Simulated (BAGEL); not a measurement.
# C2H7AlO (SMILES C[CH2][AlH][OH]): RI-MP2/6-31G(d) (density fitting with cc-pvqz-jkfit, spherical functions)

What is the energy change on altering one bond length of C2H7AlO at RI-MP2/6-31G* (density fitting with cc-pvqz-jkfit, spherical functions)? 

The calculation is run with BAGEL 1.2.2.

4 further runs of the same task are left out: 1 that didn't finish, 3 set aside as unsound or not needed.

**1. The system as given**

The species is C2H7AlO (11 atoms), meant as a singlet with charge 0. As SMILES, `C[CH2][AlH][OH]`. The shape is that of a PBE0-D4/def2-TZVP optimisation. This is one conformer, not always the lowest.

Bond lengths: C1–C2 1.529 Å, C2–Al3 1.957 Å, Al3–O4 1.701 Å, C1–H5 1.094 Å, C1–H6 1.094 Å, C1–H7 1.094 Å, C2–H8 1.098 Å, C2–H9 1.098 Å, Al3–H10 1.582 Å, O4–H11 0.956 Å. Some angles: C1–C2–Al3 116.3°, C2–Al3–O4 121.1°, C1–C2–H8 110.2°, C1–C2–H9 110.2°, Al3–C2–H8 107.6°, Al3–C2–H9 107.6°, C2–C1–H5 111.7°, C2–C1–H6 112.3°, C2–C1–H7 111.7°, C2–Al3–H10 123.9°.

**2. A single-point energy at RI-MP2/6-31G(d) (density fitting with cc-pvqz-jkfit, spherical functions)**

job.json reads:

```json
{ "bagel" : [

{
  "title" : "molecule",
  "basis" : "6-31gs.json",
  "df_basis" : "cc-pvqz-jkfit",
  "angstrom" : true,
  "geometry" : [
    { "atom" : "C", "xyz" : [   -1.111600,    0.829400,    0.106400 ] },
    { "atom" : "C", "xyz" : [    0.175900,    0.388000,    0.802000 ] },
    { "atom" : "Al", "xyz" : [    1.254500,   -0.947900,   -0.137800 ] },
    { "atom" : "O", "xyz" : [    0.762600,   -1.576800,   -1.639300 ] },
    { "atom" : "H", "xyz" : [   -1.791000,   -0.011900,   -0.058700 ] },
    { "atom" : "H", "xyz" : [   -1.662600,    1.575000,    0.687600 ] },
    { "atom" : "H", "xyz" : [   -0.910600,    1.273300,   -0.872900 ] },
    { "atom" : "H", "xyz" : [   -0.049300,   -0.010000,    1.800700 ] },
    { "atom" : "H", "xyz" : [    0.818800,    1.256800,    0.997900 ] },
    { "atom" : "H", "xyz" : [    2.622300,   -1.522700,    0.412400 ] },
    { "atom" : "H", "xyz" : [   -0.043800,   -1.310100,   -2.077800 ] }
  ]
},
{
  "title" : "hf"
},
{
  "title" : "mp2",
  "ncore" : 8
}

]}
```

The basis set 6-31G* is read from a file made from the Basis Set Exchange's data (not shown).

Run with:

```
BAGEL_NUM_THREADS=1 BAGEL job.json > job.out
```

Output:

```text
* using 1 threads per process

  ===============================================================
  ===============================================================

  *** Geometry ***

  { "atom" : "C", "xyz" : [     -2.100620,      1.567339,      0.201067 ] },
  { "atom" : "C", "xyz" : [      0.332403,      0.733214,      1.515560 ] },
  { "atom" : "Al", "xyz" : [      2.370661,     -1.791271,     -0.260404 ] },
  { "atom" : "O", "xyz" : [      1.441105,     -2.979720,     -3.097828 ] },
  { "atom" : "H", "xyz" : [     -3.384499,     -0.022488,     -0.110927 ] },
  { "atom" : "H", "xyz" : [     -3.141859,      2.976319,      1.299376 ] },
  { "atom" : "H", "xyz" : [     -1.720785,      2.406188,     -1.649542 ] },
  { "atom" : "H", "xyz" : [     -0.093163,     -0.018897,      3.402830 ] },
  { "atom" : "H", "xyz" : [      1.547308,      2.375008,      1.885758 ] },
  { "atom" : "H", "xyz" : [      4.955429,     -2.877486,      0.779323 ] },
  { "atom" : "H", "xyz" : [     -0.082770,     -2.475730,     -3.926473 ] },

  Number of auxiliary basis functions:      823

  Since a DF basis is specified, we compute 2- and 3-index integrals:
    o Being stored without compression. Storage requirement is 0.036 GB

  Number of basis functions:       74
  Number of electrons      :       40

    * METHOD: MOLECULE                             0.54

  *** RHF ***

  === Nuclear Repulsion ===
   154.6978061341

      * DIIS with orbital gradients will be used.

  === RHF iteration (6-31gs.json) ===
      0       -396.36457770          0.02432305           0.08
      1       -396.52557669          0.01517629           0.08
      2       -396.61346392          0.00191727           0.08
      3       -396.61525934          0.00062089           0.09
      4       -396.61543212          0.00008504           0.08
      5       -396.61543766          0.00001740           0.08
      6       -396.61543794          0.00000451           0.08
      7       -396.61543796          0.00000123           0.08
      8       -396.61543796          0.00000038           0.08
      9       -396.61543796          0.00000011           0.08
     10       -396.61543796          0.00000004           0.08
     11       -396.61543796          0.00000002           0.08
     12       -396.61543796          0.00000000           0.08
    * SCF iteration converged.

    * Permanent dipole moment:
           (    0.577429,    -0.508908,    -0.184528) a.u.

    * METHOD: HF                                   1.21

  *** RHF ***

  === Nuclear Repulsion ===
   154.6978061341

      * DIIS with orbital gradients will be used.

  === RHF iteration (6-31gs.json) ===
      0       -396.61543796          0.00000000           0.08
    * SCF iteration converged.

    * Permanent dipole moment:
           (    0.577429,    -0.508908,    -0.184528) a.u.

  === DF-MP2 calculation ===

    * freezing 8 orbitals
    * 3-index integral transformation done
    * assembly done

      MP2 correlation energy:   -0.4938651754      0.05

      MP2 total energy:       -397.1093031379

    * METHOD: MP2                                  0.21

  ===============================================================
```

It took 2.2 s on 1 thread of Intel Xeon 6975P-C (Granite Rapids), shared host; peak memory 0.15 GiB.

**3. The distorted shape, same level**

input.json reads:

```json
{ "bagel" : [

{
  "title" : "molecule",
  "basis" : "6-31gs.json",
  "df_basis" : "cc-pvqz-jkfit",
  "angstrom" : true,
  "geometry" : [
    { "atom" : "C", "xyz" : [   -1.497879,    0.961830,   -0.102296 ] },
    { "atom" : "C", "xyz" : [    0.175900,    0.388000,    0.802000 ] },
    { "atom" : "Al", "xyz" : [    1.254500,   -0.947900,   -0.137800 ] },
    { "atom" : "O", "xyz" : [    0.762600,   -1.576800,   -1.639300 ] },
    { "atom" : "H", "xyz" : [   -2.177279,    0.120530,   -0.267396 ] },
    { "atom" : "H", "xyz" : [   -2.048879,    1.707430,    0.478904 ] },
    { "atom" : "H", "xyz" : [   -1.296879,    1.405730,   -1.081596 ] },
    { "atom" : "H", "xyz" : [   -0.049300,   -0.010000,    1.800700 ] },
    { "atom" : "H", "xyz" : [    0.818800,    1.256800,    0.997900 ] },
    { "atom" : "H", "xyz" : [    2.622300,   -1.522700,    0.412400 ] },
    { "atom" : "H", "xyz" : [   -0.043800,   -1.310100,   -2.077800 ] }
  ]
},
{
  "title" : "hf"
},
{
  "title" : "mp2",
  "ncore" : 8
}

]}
```

The basis set 6-31G* is read from a file made from the Basis Set Exchange's data (not shown).

Run with:

```
BAGEL_NUM_THREADS=1 BAGEL input.json > input.out
```

Output:

```text
* using 1 threads per process

  ===============================================================
  ===============================================================

  *** Geometry ***

  { "atom" : "C", "xyz" : [     -2.830581,      1.817595,     -0.193311 ] },
  { "atom" : "C", "xyz" : [      0.332403,      0.733214,      1.515560 ] },
  { "atom" : "Al", "xyz" : [      2.370661,     -1.791271,     -0.260404 ] },
  { "atom" : "O", "xyz" : [      1.441105,     -2.979720,     -3.097828 ] },
  { "atom" : "H", "xyz" : [     -4.114461,      0.227769,     -0.505305 ] },
  { "atom" : "H", "xyz" : [     -3.871820,      3.226575,      0.904997 ] },
  { "atom" : "H", "xyz" : [     -2.450746,      2.656445,     -2.043920 ] },
  { "atom" : "H", "xyz" : [     -0.093163,     -0.018897,      3.402830 ] },
  { "atom" : "H", "xyz" : [      1.547308,      2.375008,      1.885758 ] },
  { "atom" : "H", "xyz" : [      4.955429,     -2.877486,      0.779323 ] },
  { "atom" : "H", "xyz" : [     -0.082770,     -2.475730,     -3.926473 ] },

  Number of auxiliary basis functions:      823

  Since a DF basis is specified, we compute 2- and 3-index integrals:
    o Being stored without compression. Storage requirement is 0.036 GB

  Number of basis functions:       74
  Number of electrons      :       40

    * METHOD: MOLECULE                             0.54

  *** RHF ***

  === Nuclear Repulsion ===
   147.5063373874

      * DIIS with orbital gradients will be used.

  === RHF iteration (6-31gs.json) ===
      0       -396.31834074          0.02346996           0.08
      1       -396.47034627          0.01488804           0.08
      2       -396.55518362          0.00187019           0.08
      3       -396.55697488          0.00052153           0.09
      4       -396.55711612          0.00009119           0.07
      5       -396.55712268          0.00003078           0.07
      6       -396.55712336          0.00001347           0.07
      7       -396.55712352          0.00000334           0.08
      8       -396.55712354          0.00000091           0.08
      9       -396.55712354          0.00000041           0.07
     10       -396.55712354          0.00000012           0.07
     11       -396.55712354          0.00000004           0.07
     12       -396.55712354          0.00000002           0.08
     13       -396.55712354          0.00000001           0.08
    * SCF iteration converged.

    * Permanent dipole moment:
           (    0.573780,    -0.511259,    -0.192008) a.u.

    * METHOD: HF                                   1.23

  *** RHF ***

  === Nuclear Repulsion ===
   147.5063373874

      * DIIS with orbital gradients will be used.

  === RHF iteration (6-31gs.json) ===
      0       -396.55712354          0.00000000           0.07
    * SCF iteration converged.

    * Permanent dipole moment:
           (    0.573780,    -0.511259,    -0.192008) a.u.

  === DF-MP2 calculation ===

    * freezing 8 orbitals
    * 3-index integral transformation done
    * assembly done

      MP2 correlation energy:   -0.4962940103      0.04

      MP2 total energy:       -397.0534175487

    * METHOD: MP2                                  0.21

  ===============================================================
```

It took 2.2 s on 1 thread of Intel Xeon 6975P-C (Granite Rapids), shared host; peak memory 0.15 GiB.

**4. Outcome**

Level: RI-MP2/6-31G* (density fitting with cc-pvqz-jkfit, spherical functions), 8 core orbitals frozen.

```
                                                         quantity          value
                                        first shape: total energy  -397.10930 Eh
         first shape: correlation energy (8 core orbitals frozen)     -493.9 mEh
                                    distorted shape: total energy  -397.05342 Eh
     distorted shape: correlation energy (8 core orbitals frozen)     -496.3 mEh
energy change with the C1–C2 bond stretched from 1.529 to 1.987 Å       1.521 eV
```

In words: With the C1–C2 bond stretched from 1.529 to 1.987 Å the energy rises by 1.52 eV (147 kJ/mol). The first shape isn't relaxed at this level, so the change isn't measured from a minimum.
